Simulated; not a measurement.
# KRh: what a guessed cell relaxes into, part 2 of 2

The task: take a trial cell of KRh to zero force and stress.

DFT PBE, scalar-relativistic, plane waves, PAW. The steps go on from the part before.

## Step 5: Full relaxation

The end of the coarse run is made exact in the group found at a tolerance of 0.06 Å and reduced to its primitive cell.

Input file input.yaml:

```yaml
crystal:
  lattice:
    - [1.5020264952, -2.4546159899, 0.0]
    - [1.5020264952, 2.4546159899, 0.0]
    - [0.0, 0.0, 5.4755388767]
  atoms:
    - { symbol: K, position: [0.0, 0.0, 0.0] }
    - { symbol: Rh, position: [0.5, 0.5, 0.5] }
basis:
  ecutwfc: 420
kpoints:
  mp_grid: { grid: [22, 22, 10] }
hamiltonian:
  xc: pbe
scf:
  occupations: { method: gaussian, width: 0.1 }
output:
  forces: true
  stress: true
  eigenvalues: true
relax:
  adjacent_minimum: "off"
  f_tol: 0.01
  max_steps: 80
  cell: { stress_tol: 0.05 }
```

On the command line:

```sh
$ dft run input.yaml --threads 1 --pin off --max-ram 2048MiB --backend cpu --events-out ev --progress --plain --runs-dir out
```

Standard output, shortened:

```text
Warning: RAYON_NUM_THREADS=1 ignored (pool sized by the plan → 1); use --threads N
[...]
Pseudopotentials: kind: paw
Pseudopotential: K, paw, valence charge 9, recommended cutoff 420 eV (normal), K.paw
Pseudopotential: Rh, paw, valence charge 17, recommended cutoff 420 eV (normal), Rh.paw
Functional definition: PBE
[...]
Crystal: 2 atoms, lattice volume = 40.376 Å³
Basis set: ecut = 420 eV, 799 PW (Γ), exchange–correlation on 40×40×80 points (8 copies of the dense FFT grid, shifted against one another)
Bands: 17, of which v1, the nominal top of the filled ones, is band 13 counted from 1 (12 counted from 0)
Symmetry: 8 space group operations
Space group: Cmmm (ITA 65), of the structure as read, at distance tolerance 3.4e-5 Å
k-points: 798 of 4840
[...]
SCF iter   1: F=—  HF=-7939.054232 eV  |F-HF|=—  |Δ(HF+E_count)|=         —  Δρ=7.48e-3  dr2=5.36e-2  ethr=1.77e-3  ⟨swp⟩=5.8  Hψ=71076  notcnv=0
[...]
  atom   1  K      0.00000000     0.00000000     0.00000000
  atom   2  Rh    -0.00000000     0.00000000     0.00000000
[...]
--- Stress (GPa, compression-positive) ---
        0.004245       0.000000       0.000000
        0.000000      -0.008474       0.000000
        0.000000       0.000000       0.024565
  P = ⅓ Tr σ = 0.0068 GPa (0.068 kbar)
--- Band table (eV; the first three rows and the last of 798) ---
  k-point 0: bands = ["-65.3059", "-33.2043", "-33.1800", "-32.9541", "-20.0556", "-3.2647", "-2.2359", "-2.0568", "7.5872", "9.9067", "10.4301", "11.0954", "12.1539", "12.3429", "14.2599", "14.5130", "17.6497"]
[...]
--- Relaxed structure (3 steps of the walk, 3 accepted, 1 SCFs on fresh bases) ---
  F+E_penalty+E_count = -7939.04061200 eV   max|allowed force component| = 6.360e-30 eV/Å   (the final SCF, on the basis selected at the relaxed cell)
  cell:  # Å, volume = 40.5016 Å³
    - [1.508593349340107, -2.453511690408098, 0.0]
    - [1.508593349340107, 2.453511690408098, 0.0]
    - [0.0, 0.0, 5.47119059237766]
  atoms:
    - { symbol: K, position: [0.0, 0.0, 0.0] }
    - { symbol: Rh, position: [0.5, 0.5, 0.5] }
```

It took 78 s on 1 thread of Intel Xeon 6975P-C (Granite Rapids), shared host; peak memory 0.78 GiB.

Step by step:

| step | E - E(step 1) (eV/cell) | largest force component (eV/Å) | pressure (GPa) | volume (Å³) |
| --- | --- | --- | --- | --- |
| 1 | 0.0000 | 0.0000 | 0.15 | 40.38 |
| 2 | -0.0001 | 0.0000 | 0.00 | 40.50 |
| 3 | -0.0001 | 0.0000 | 0.01 | 40.50 |
| 4 | -0.0002 | 0.0000 | 0.01 | 40.50 |

Step 1 is the start. Step 4 repeats the geometry before it on a plane-wave basis chosen anew for that cell, so its energy need not be comparable with the rows above.

Lengths and angles in the start's conventional setting:

|  | before | after | change |
| --- | --- | --- | --- |
| a (Å) | 3.004 | 3.017 | +0.4 % |
| b (Å) | 4.909 | 4.907 | 0.0 % |
| c (Å) | 5.476 | 5.471 | -0.1 % |
| volume (Å³/atom) | 20.19 | 20.25 | +0.3 % |
| shortest distance (Å) | 2.878 | 2.880 | +0.1 % |
| space group (0.01 Å) | Cmmm | Cmmm | same |

Forces and stress were held to the start's 8 operations: a distortion of lower symmetry was not tested.

## Step 6: Results

What follows sums up all 2 parts. Changes of volume or cell count from the first structure of part 1.

| quantity | value |
| --- | --- |
| symmetry at the end (tolerance 0.05 Å) | space group Cmmm (No. 65) |
| conventional cell | a = 3.017 Å, b = 4.907 Å, c = 5.471 Å, α = 90.00°, β = 90.00°, γ = 90.00° |
| volume | 20.25 Å³/atom |
| energy over the elements | +0.82 eV/atom |
| gap on the mesh | none (metal) |

What this shows: The space group Cmmm (No. 65) is kept, and the volume per atom shrinks by 49.2 % from the first guess. With a positive formation energy it can't be a ground state. No finished test with a distortion of lower symmetry is shown, so the end may be a saddle point. Other magnetic orders were not searched.
